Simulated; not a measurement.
# C₂H₆FGeN: geometry optimisation

The task: find the minimum of C₂H₆FGeN nearest to the start.

Program: an electronic-structure code. Level of theory: RKS PBE0-D4/def2-SVP. These are calculated values, not measurements.

### Step 1. Where the work starts

SMILES `[CH3][GeH2][C](=N)F`, 11 atoms, charge 0, spin multiplicity 1.

Atoms are counted from 1 here; the program's logs count them from 0.

Bond lengths: C1–Ge2 1.962 Å, C1–H6 1.107 Å, C1–H7 1.107 Å, C1–H8 1.107 Å, Ge2–C3 1.991 Å, Ge2–H9 1.551 Å, Ge2–H10 1.553 Å, C3–N4 1.263 Å, C3–F5 1.363 Å, N4–H11 1.031 Å. Angles: Ge2–C1–H6 110.8°, Ge2–C1–H7 109.1°, Ge2–C1–H8 110.2°, H6–C1–H7 109.0°, H6–C1–H8 108.9°, H7–C1–H8 108.8°, C1–Ge2–C3 108.3°, C1–Ge2–H9 111.1°, C1–Ge2–H10 112.5°, C3–Ge2–H9 108.0°, C3–Ge2–H10 106.9°, H9–Ge2–H10 109.9°, Ge2–C3–N4 132.8°, Ge2–C3–F5 109.7°, N4–C3–F5 117.5°, C3–N4–H11 110.2°.

Geometry (Å):

```mol
C2H6FGeN
  3D, bonds by distance, orders not assigned

 11 10  0  0  0  0  0  0  0  0999 V2000
   -1.2349    0.7519    0.9627 C   0  0
    0.5954    0.3618    0.3749 Ge  0  0
    0.5294   -1.1641   -0.9025 C   0  0
    0.9285   -1.3052   -2.0929 N   0  0
   -0.0993   -2.2239   -0.3200 F   0  0
   -1.2373    1.5317    1.7486 H   0  0
   -1.6887   -0.1720    1.3701 H   0  0
   -1.8449    1.1019    0.1080 H   0  0
    1.4902   -0.0536    1.5719 H   0  0
    1.2435    1.5543   -0.3803 H   0  0
    1.3835   -0.4396   -2.4200 H   0  0
  1  2  8  0
  1  6  8  0
  1  7  8  0
  1  8  8  0
  2  3  8  0
  2  9  8  0
  2 10  8  0
  3  4  8  0
  3  5  8  0
  4 11  8  0
M  END
```

### Step 2. Relaxation

input.yaml reads:

```yaml
crystal:
  periodic: [false, false, false]
  atoms:
    - { symbol: C, position_ang: [-1.234861, 0.751869, 0.962746] }
    - { symbol: Ge, position_ang: [0.595414, 0.361808, 0.374887] }
    - { symbol: C, position_ang: [0.529371, -1.164079, -0.902544] }
    - { symbol: "N", position_ang: [0.928515, -1.305213, -2.092877] }
    - { symbol: F, position_ang: [-0.099349, -2.223931, -0.31995] }
    - { symbol: H, position_ang: [-1.237257, 1.531651, 1.748576] }
    - { symbol: H, position_ang: [-1.688704, -0.171965, 1.37013] }
    - { symbol: H, position_ang: [-1.844881, 1.101899, 0.107969] }
    - { symbol: H, position_ang: [1.490183, -0.053608, 1.571929] }
    - { symbol: H, position_ang: [1.243453, 1.554303, -0.380306] }
    - { symbol: H, position_ang: [1.383517, -0.439635, -2.41996] }
basis:
  gaussian: { orbitals: def2-SVP }
hamiltonian:
  xc: pbe0
  dispersion: d4
output:
  forces: true
relax:
  f_tol: 0.003
  max_steps: 120
```

On the command line:

```sh
$ dft run input.yaml --threads 1 --pin off --max-ram 2560MiB --backend cpu --events-out ev --progress --plain --runs-dir out
```

The log of the run:

```text
Warning: RAYON_NUM_THREADS=1 ignored (pool sized by the plan → 1); use --threads N
The last accepted step is kept in <dir> (removed where the run ends without a failure and the disk answers)
Engine: dft, aarch64-unknown-linux-gnu
Functional definition: PBE0
  parameter a = 0.25
  parameter kappa = 0.804
  parameter beta = 0.06672455060314922
  exchange = (1 - a)*pbe_x(kappa = kappa, mu = beta*pi^2/3) + a*exact_x
  correlation = pbe_c(beta = beta)
1297 factors; integrals over basis functions are off by at most 2.7e-4 eV
mean field evaluation 1: about -62863.1444 eV, gradient 5.9e1 eV
mean field evaluation 2: about -62854.4544 eV, gradient 8.3e1 eV
mean field evaluation 4: about -62870.3996 eV, gradient 4.2e0 eV
mean field evaluation 8: about -62870.4690 eV, gradient 1.5e-1 eV
mean field evaluation 16: about -62870.4690 eV, gradient 2.9e-5 eV
mean field -62870.46904975 eV, -2310.4471224437 hartree, gradient 2.9e-5 eV, S^2 0.000000; 0 other end points of the search recorded, 0 dependent functions left out
the calculation of the forces begins
reference -62870.46907621 eV, -2310.4471234161 hartree; 33, 33 occupied and 85, 85 virtual orbitals, 1297 factors
relax step   1: F+E_penalty+E_count = -62870.64428601 eV  Δ(F+E_penalty+E_count) = +0.000e0 eV  max|allowed force component| = 8.202e-1 eV/Å  Δτ_max = 0.0000 Å  (27 SCF iters, accepted)
these checks for a lower state are left out or cut short: starts, cluster_reference, orbital_swaps, neighbouring_geometries, increment
1297 factors; integrals over basis functions are off by at most 2.7e-4 eV
mean field -62870.49114150 eV, -2310.4479343005 hartree, gradient 1.0e-5 eV, S^2 0.000000; 0 other end points of the search recorded, 0 dependent functions left out
the calculation of the forces begins
reference -62870.49116785 eV, -2310.4479352692 hartree; 33, 33 occupied and 85, 85 virtual orbitals, 1297 factors
relax step   2: F+E_penalty+E_count = -62870.66738884 eV  Δ(F+E_penalty+E_count) = -2.310e-2 eV  max|allowed force component| = 2.490e-1 eV/Å  Δτ_max = 0.0259 Å  (33 SCF iters, accepted)
these checks for a lower state are left out or cut short: starts, cluster_reference, orbital_swaps, neighbouring_geometries, increment
1297 factors; integrals over basis functions are off by at most 2.8e-4 eV
mean field -62870.49291596 eV, -2310.4479995110 hartree, gradient 1.0e-5 eV, S^2 0.000000; 0 other end points of the search recorded, 0 dependent functions left out
the calculation of the forces begins
reference -62870.49294231 eV, -2310.4480004792 hartree; 33, 33 occupied and 85, 85 virtual orbitals, 1297 factors
relax step   3: F+E_penalty+E_count = -62870.66935159 eV  Δ(F+E_penalty+E_count) = -1.963e-3 eV  max|allowed force component| = 9.351e-2 eV/Å  Δτ_max = 0.0085 Å  (33 SCF iters, accepted)
these checks for a lower state are left out or cut short: starts, cluster_reference, orbital_swaps, neighbouring_geometries, increment
1297 factors; integrals over basis functions are off by at most 2.8e-4 eV
mean field evaluation 32: about -62870.4602 eV, gradient 4.9e-3 eV
mean field -62870.49287318 eV, -2310.4479979385 hartree, gradient 1.0e-5 eV, S^2 0.000000; 0 other end points of the search recorded, 0 dependent functions left out
the calculation of the forces begins
reference -62870.49289952 eV, -2310.4479989065 hartree; 33, 33 occupied and 85, 85 virtual orbitals, 1297 factors
relax step   4: F+E_penalty+E_count = -62870.66932384 eV  Δ(F+E_penalty+E_count) = +2.775e-5 eV  max|allowed force component| = 5.878e-2 eV/Å  Δτ_max = 0.0083 Å  (33 SCF iters, rejected (line search))
these checks for a lower state are left out or cut short: starts, cluster_reference, orbital_swaps, neighbouring_geometries, increment
1297 factors; integrals over basis functions are off by at most 2.8e-4 eV
mean field -62870.49322866 eV, -2310.4480110022 hartree, gradient 8.7e-6 eV, S^2 0.000000; 0 other end points of the search recorded, 0 dependent functions left out
the calculation of the forces begins
reference -62870.49325501 eV, -2310.4480119706 hartree; 33, 33 occupied and 85, 85 virtual orbitals, 1297 factors
relax step   5: F+E_penalty+E_count = -62870.66966601 eV  Δ(F+E_penalty+E_count) = -3.144e-4 eV  max|allowed force component| = 2.342e-2 eV/Å  Δτ_max = 0.0040 Å  (26 SCF iters, accepted)
these checks for a lower state are left out or cut short: starts, cluster_reference, orbital_swaps, neighbouring_geometries, increment
1297 factors; integrals over basis functions are off by at most 2.8e-4 eV
mean field -62870.49330930 eV, -2310.4480139657 hartree, gradient 1.5e-5 eV, S^2 0.000000; 0 other end points of the search recorded, 0 dependent functions left out
the calculation of the forces begins
reference -62870.49333567 eV, -2310.4480149348 hartree; 33, 33 occupied and 85, 85 virtual orbitals, 1297 factors
relax step   6: F+E_penalty+E_count = -62870.66969583 eV  Δ(F+E_penalty+E_count) = -2.982e-5 eV  max|allowed force component| = 3.596e-2 eV/Å  Δτ_max = 0.0115 Å  (24 SCF iters, accepted)
these checks for a lower state are left out or cut short: starts, cluster_reference, orbital_swaps, neighbouring_geometries, increment
1297 factors; integrals over basis functions are off by at most 2.8e-4 eV
mean field -62870.49334594 eV, -2310.4480153125 hartree, gradient 7.6e-6 eV, S^2 0.000000; 0 other end points of the search recorded, 0 dependent functions left out
the calculation of the forces begins
reference -62870.49337232 eV, -2310.4480162816 hartree; 33, 33 occupied and 85, 85 virtual orbitals, 1297 factors
relax step   7: F+E_penalty+E_count = -62870.66973512 eV  Δ(F+E_penalty+E_count) = -3.928e-5 eV  max|allowed force component| = 1.161e-2 eV/Å  Δτ_max = 0.0014 Å  (25 SCF iters, accepted)
these checks for a lower state are left out or cut short: starts, cluster_reference, orbital_swaps, neighbouring_geometries, increment
1297 factors; integrals over basis functions are off by at most 2.8e-4 eV
mean field -62870.49334367 eV, -2310.4480152289 hartree, gradient 2.4e-5 eV, S^2 0.000000; 0 other end points of the search recorded, 0 dependent functions left out
the calculation of the forces begins
reference -62870.49337004 eV, -2310.4480161981 hartree; 33, 33 occupied and 85, 85 virtual orbitals, 1297 factors
relax step   8: F+E_penalty+E_count = -62870.66974139 eV  Δ(F+E_penalty+E_count) = -6.277e-6 eV  max|allowed force component| = 1.953e-3 eV/Å  Δτ_max = 0.0044 Å  (23 SCF iters, accepted)
1297 factors; integrals over basis functions are off by at most 2.8e-4 eV
mean field evaluation 64: about -62863.0673 eV, gradient 5.9e1 eV
mean field -62870.49334367 eV, -2310.4480152289 hartree, gradient 2.4e-5 eV, S^2 0.000000; 1 other end points of the search recorded, 0 dependent functions left out
the calculation of the forces begins
reference -62870.49337004 eV, -2310.4480161981 hartree; 33, 33 occupied and 85, 85 virtual orbitals, 1297 factors
Total energy: -62870.66976777 eV, -2310.4544986948 hartree
Atom 0 at    -1.225080     0.745444     0.958487 Å, force     0.000585     0.001619    -0.000659 eV/Å
Atom 1 at     0.588110     0.359383     0.369337 Å, force    -0.000305     0.000356     0.000878 eV/Å
Atom 2 at     0.519017    -1.159319    -0.895123 Å, force    -0.000122     0.000311     0.001384 eV/Å
Atom 3 at     0.931492    -1.290368    -2.069359 Å, force     0.000035    -0.000404    -0.000697 eV/Å
Atom 4 at    -0.112726    -2.205738    -0.335152 Å, force     0.000237    -0.000892    -0.000993 eV/Å
Atom 5 at    -1.225650     1.524416     1.733991 Å, force    -0.001176     0.000685     0.000382 eV/Å
Atom 6 at    -1.674532    -0.168336     1.372503 Å, force    -0.000940    -0.000047    -0.000328 eV/Å
Atom 7 at    -1.837634     1.087186     0.112175 Å, force     0.001124    -0.001366     0.001953 eV/Å
Atom 8 at     1.484956    -0.051793     1.549771 Å, force    -0.000187    -0.000300    -0.000551 eV/Å
Atom 9 at     1.227573     1.536693    -0.391337 Å, force     0.000109     0.000480    -0.000396 eV/Å
Atom 10 at     1.389876    -0.434470    -2.384693 Å, force     0.000640    -0.000442    -0.000974 eV/Å
Dipole moment:    -0.019019     0.603069     0.262406 e Å
```

Run time: 1.8 min. Hardware: 1 thread of Arm Neoverse N1, shared host; peak memory 0.3 GiB.

Relaxation path:

```tsv
step	energy from step 1 (eV)	largest force component (eV/Å)
1	0.0000	0.8202
2	-0.0231	0.2490
3	-0.0251	0.0935
4	-0.0250	0.0588
5	-0.0254	0.0234
6	-0.0254	0.0360
7	-0.0254	0.0116
8	-0.0255	0.0020
```

Bond lengths before and after, largest changes first:

```tsv
bond	before (Å)	after (Å)	change (Å)
C3–F5	1.363	1.344	-0.019
C1–Ge2	1.962	1.945	-0.016
Ge2–C3	1.991	1.977	-0.014
Ge2–H9	1.551	1.538	-0.013
Ge2–H10	1.553	1.541	-0.013
C3–N4	1.263	1.251	-0.012
N4–H11	1.031	1.021	-0.010
C1–H6	1.107	1.099	-0.008
```

### Step 3. Outcome

| quantity | value |
| --- | --- |
| energy gained | 0.0255 eV |
| root mean square move | 0.022 Å |
| dipole moment | 3.16 D |

**Reading.** Bond lengths: C1–Ge2 1.945 Å, C1–H6 1.099 Å, C1–H7 1.099 Å, C1–H8 1.099 Å, Ge2–C3 1.977 Å, Ge2–H9 1.538 Å, Ge2–H10 1.541 Å, C3–N4 1.251 Å, C3–F5 1.344 Å, N4–H11 1.021 Å. Angles: Ge2–C1–H6 110.8°, Ge2–C1–H7 109.3°, Ge2–C1–H8 110.4°, H6–C1–H7 108.9°, H6–C1–H8 108.8°, H7–C1–H8 108.7°, C1–Ge2–C3 108.3°, C1–Ge2–H9 111.3°, C1–Ge2–H10 112.6°, C3–Ge2–H9 107.8°, C3–Ge2–H10 106.6°, H9–Ge2–H10 109.9°, Ge2–C3–N4 132.0°, Ge2–C3–F5 110.4°, N4–C3–F5 117.7°, C3–N4–H11 110.5°. No frequencies were computed here.
